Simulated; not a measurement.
# BiIr: response to a displaced atom

Aim: deform BiIr (atom 2 (Bi) moved by (0.200, 0.000, 0.000) Å) and compute stress, forces and field gradients with LAPW, PAW and all-electron datasets made for the crystal.

Method: DFT PBE, scalar-relativistic.

1 further run of the same task is left out (set aside as unsound or not needed).

### 1 The starting structure

The structure is cubic, space group Fm-3m (No. 225). Conventional cell: a = 5.625 Å, b = 5.625 Å, c = 5.625 Å, α = 90.00°, β = 90.00°, γ = 90.00°. Around Ir (site symmetry m-3m) lie 6 Bi at 2.81 Å. Bi (site symmetry m-3m) is surrounded by 6 Ir at 2.81 Å.

As a file:

```
Ir Bi
1.0
     0.00000    2.81254    2.81254
     2.81254    0.00000    2.81254
     2.81254    2.81254    0.00000
Ir Bi
1 1
Direct
  0.00000 0.00000 0.00000
  0.50000 0.50000 0.50000
```

Atoms are numbered in the order of the input: Ir1, Bi2.

### 2 After the deformation

Space group Fm-3m before, I4mm after.

### 3 Full-potential LAPW

The input, input.yaml:

```yaml
crystal:
  lattice:
    - [0.0, 2.8125374703, 2.8125374703]
    - [2.8125374703, 0.0, 2.8125374703]
    - [2.8125374703, 2.8125374703, 0.0]
  atoms:
    - { symbol: Ir, position: [0.0, 0.0, 0.0] }
    - { symbol: Bi, position: [0.4644449181, 0.5355550819, 0.5355550819] }
kpoints:
  mp_grid: { grid: [12, 12, 12] }
scf:
  occupations: { method: fermi_dirac, width: 0.08 }
hamiltonian:
  xc: pbe
  pseudopotentials: { kind: all_electron, lapw: { basis_error: 0.0005 } }
output:
  forces: true
  stress: true
  eigenvalues: true
```

What it wrote, shortened:

```text
LAPW: plane waves up to 9.402 Å⁻¹, error target 5.0e-4 eV per atom; small_component_spin mean_spin; Ir in spheres of 1.303 Å, 47 of its electrons in bands, Dirac shells []; Bi in spheres of 1.309 Å, 47 of its electrons in bands, Dirac shells []
[...]
Pseudopotentials: kind: all_electron
Pseudopotential: Ir, LAPW, valence charge 47, Koelling and Harmon's equation, gaussian nucleus
Pseudopotential: Bi, LAPW, valence charge 47, Koelling and Harmon's equation, gaussian nucleus
Functional definition: PBE
[...]
Crystal: 2 atoms, lattice volume = 44.496 Å³
Basis set: ecut = 336.7641427490059 eV, 609 PW (Γ), exchange–correlation at level 2
Bands: 57, of which v1, the nominal top of the filled ones, is band 47 counted from 1 (46 counted from 0)
Symmetry: 8 space group operations
Space group: I4mm (ITA 107), of the structure as read, at distance tolerance 3.5e-5 Å
k-points: 163 of 1728 (time reversal used)
[...]
SCF iter   1: F=—  HF=-1070731.632681 eV  |F-HF|=—  |Δ(HF+E_count)|=         —  Δρ=5.03e-2  dr2=2.34e0  ethr=2.49e-3  ⟨swp⟩=2.0  Hψ=54346  notcnv=0
[...]
the basis was enlarged: its passes take 482.2 KiB over the memory plan, 1 of 1 planned eigensolver slots
[...]
SCF iter   8: F=-1070730.839549 eV  HF=-1070730.839549 eV  |F-HF|=1.00e-8  |Δ(HF+E_count)|=   2.60e-7  Δρ=6.05e-6  dr2=8.06e-9  ethr=1.45e-10  ⟨swp⟩=3.0  Hψ=27709  notcnv=0
[...]
SCF converged after 8 iterations
Free energy (F): -1070730.839549 eV
[...]
E sigma→0 (E₀):  -1070730.827241 eV
Entropy (-TS):   -0.024616 eV (-12.308 meV/atom)
Fermi energy:    20.542884 eV
[...]
--- Forces (eV/Å), atoms counted from 1 ---
  atom   1  Ir     0.79010989     0.00000000     0.00000000
  atom   2  Bi    -0.79011421    -0.00000000     0.00000000
[...]
--- Stress (GPa, compression-positive) ---
        6.807164      -0.000000       0.000000
       -0.000000      -0.002164       0.000000
        0.000000       0.000000      -0.002164
  P = ⅓ Tr σ = 2.2676 GPa (22.676 kbar)
--- Band table (eV; the first three rows and the last of 163) ---
[...]
```

Run time: 2.2 min. Hardware: 1 thread, shared host.

In short: pressure 2.27 GPa; no gap; largest force 0.790 eV/Å.

### 4 PAW with frozen cores

input.yaml: that of step 3 with these lines changed.

```diff
@@ -14,3 +14,3 @@
   xc: pbe
-  pseudopotentials: { kind: all_electron, lapw: { basis_error: 0.0005 } }
+  pseudopotentials: { kind: paw }
 output:
@@ -19 +19,2 @@
   eigenvalues: true
+  efg: { contact_densities: true }
```

What it wrote, shortened:

```text
Ir, Bi: output.efg is read without spin–orbit coupling, which moves field gradients at and beside such atoms by some per cent and up to a factor of two; PAW files take it under magnetization.noncollinear and magnetization.spin_orbit
[...]
Pseudopotentials: kind: paw
Pseudopotential: Ir, paw, valence charge 17, recommended cutoff 420 eV (normal)
Pseudopotential: Bi, paw, valence charge 15, recommended cutoff 420 eV (normal)
[... 1 set-up line as earlier in the session ...]
[...]
Crystal: 2 atoms, lattice volume = 44.496 Å³
Basis set: ecut = 420 eV, 893 PW (Γ), exchange–correlation on 54×54×54 points (8 copies of the dense FFT grid, shifted against one another)
Bands: 20, of which v1, the nominal top of the filled ones, is band 16 counted from 1 (15 counted from 0)
[... 2 set-up lines as earlier in the session ...]
[...]
  atom   2  Bi    -0.79050671    -0.00000000     0.00000000
[...]
--- Stress (GPa, compression-positive) ---
        6.820450      -0.000000       0.000000
       -0.000000      -0.001047       0.000000
        0.000000       0.000000      -0.001047
  P = ⅓ Tr σ = 2.2728 GPa (22.728 kbar)
--- PAW observables at the nuclei: V_zz in 10²¹ V/m², potentials from the cell's mean, atoms counted from 1 ---
  atom   1  Ir V_zz =    +2.094703   η = 0.0000   by run symmetry: allowed
            electrostatic potential = -15788.576881 V   contact ρ = 11166148.792952 e/Å³
  atom   2  Bi V_zz =   -10.106555   η = 0.0000   by run symmetry: allowed
            electrostatic potential = -17838.030376 V   contact ρ = 17906050.883924 e/Å³
--- Band table (eV; the first three rows and the last of 163) ---
  k-point 0: bands = ["-75.2927", "-32.2905", "-32.2378", "-32.2378", "-7.0195", "-7.0038", "-6.9535", "-6.9535", "-6.9506", "2.8290", "13.6594", "13.6594", "13.8032", "13.8269", "14.0729", "17.7864", "17.7864", "17.8920", "19.3127", "23.3617"]
[...]
```

Run time: 7.4 s. Hardware: 1 thread, shared host.

Read from it: pressure 2.27 GPa; no gap; largest force 0.791 eV/Å; Vzz Ir1 2.09 (η = 0.00), Bi2 -10.11 (η = 0.00) (10²¹ V/m²).

### 5 Datasets made for this crystal

input.yaml: that of step 4 with these lines changed.

```diff
@@ -14,3 +14,3 @@
   xc: pbe
-  pseudopotentials: { kind: paw }
+  pseudopotentials: { kind: all_electron, datasets: crystal }
 output:
```

What it wrote, shortened:

```text
[...]
Ir, Bi: output.efg is read without spin–orbit coupling, which moves field gradients at and beside such atoms by some per cent and up to a factor of two; PAW files take it under magnetization.noncollinear and magnetization.spin_orbit
[...]
[... 1 set-up line as earlier in the session ...]
Pseudopotential: Ir, paw, valence charge 17, recommended cutoff 300 eV (normal), Koelling and Harmon's equation, gaussian nucleus
Pseudopotential: Bi, paw, valence charge 23, recommended cutoff 300 eV (normal), Koelling and Harmon's equation, gaussian nucleus
[... 1 set-up line as earlier in the session ...]
[...]
Crystal: 2 atoms, lattice volume = 44.496 Å³
Basis set: ecut = 300 eV, 531 PW (Γ), exchange–correlation on 48×48×48 points (8 copies of the dense FFT grid, shifted against one another)
Bands: 24, of which v1, the nominal top of the filled ones, is band 20 counted from 1 (19 counted from 0)
[...]
Fermi energy:    20.542906 eV
[...]
  The terms above E_closure are by the made datasets' own strengths, without shells solved beside the bands.
--- Forces (eV/Å), atoms counted from 1 ---
  atom   1  Ir     0.79047985     0.00000000     0.00000000
  atom   2  Bi    -0.79052135    -0.00000000     0.00000000
[...]
--- Stress (GPa, compression-positive) ---
        6.808247      -0.000000       0.000000
       -0.000000      -0.003009       0.000000
        0.000000       0.000000      -0.003009
  P = ⅓ Tr σ = 2.2674 GPa (22.674 kbar)
--- PAW observables at the nuclei: V_zz in 10²¹ V/m², potentials from the cell's mean, atoms counted from 1 ---
  atom   1  Ir V_zz =    +2.126553   η = 0.0000   by run symmetry: allowed
            electrostatic potential = -15788.490986 V   contact ρ = 11159965.445714 e/Å³
  atom   2  Bi V_zz =    -9.948152   η = -0.0000   by run symmetry: allowed
            electrostatic potential = -17837.938245 V   contact ρ = 17893554.178583 e/Å³
--- Band table (eV; the first three rows and the last of 163) ---
[... band rows left out ...]
[...]
```

It took 38 s on 1 thread, shared host.

In short: pressure 2.27 GPa; no gap; largest force 0.791 eV/Å; Vzz Ir1 2.13 (η = 0.00), Bi2 -9.95 (η = 0.00) (10²¹ V/m²).

### 6 Side by side

Stress (GPa, compression positive):

```
          method    xx    yy    zz    yz    xz    xy
            LAPW  6.81  0.00  0.00  0.00  0.00  0.00
             PAW  6.82  0.00  0.00  0.00  0.00  0.00
crystal datasets  6.81  0.00  0.00  0.00  0.00  0.00
```

Forces (eV/Å):

```
atom  LAPW x  LAPW y  LAPW z   PAW x  PAW y  PAW z  crystal datasets x  crystal datasets y  crystal datasets z
 Ir1   0.790   0.000   0.000   0.791  0.000  0.000               0.790               0.000               0.000
 Bi2  -0.790   0.000   0.000  -0.791  0.000  0.000              -0.791               0.000               0.000
```

| method | pressure (GPa) | largest force (eV/Å) | Vzz Ir1 (10²¹ V/m²) | Vzz Bi2 (10²¹ V/m²) | SCF cycles, all passes | time |
| --- | --- | --- | --- | --- | --- | --- |
| LAPW | 2.27 | 0.790 | – | – | 8 | 2.2 min |
| PAW | 2.27 | 0.791 | 2.09 | -10.11 | 6 | 7.4 s |
| crystal datasets | 2.27 | 0.791 | 2.13 | -9.95 | 13 | 38 s |

### 7 Summary of results

| quantity | value |
| --- | --- |
| pressure | LAPW 2.27, PAW 2.27, crystal datasets 2.27 GPa |
| largest shear or deviatoric stress (LAPW) | 4.54 GPa |
| force on Bi2 along the move | -0.790 eV/Å |

In words: The force on Bi2 points against the move, a stiffness of 3.95 eV/Å² with all periodic images moving together. No run of the undeformed cell stands beside it, so the pressure holds what the given cell had before the change. PAW: stress within 0.01 GPa of LAPW, forces within 1 meV/Å. Crystal datasets: stress within 0.01 GPa of LAPW, forces within 1 meV/Å. Spin-orbit coupling is left out, though the cell holds Bi; in elements this heavy it can shift bands and gaps by tenths of an eV.
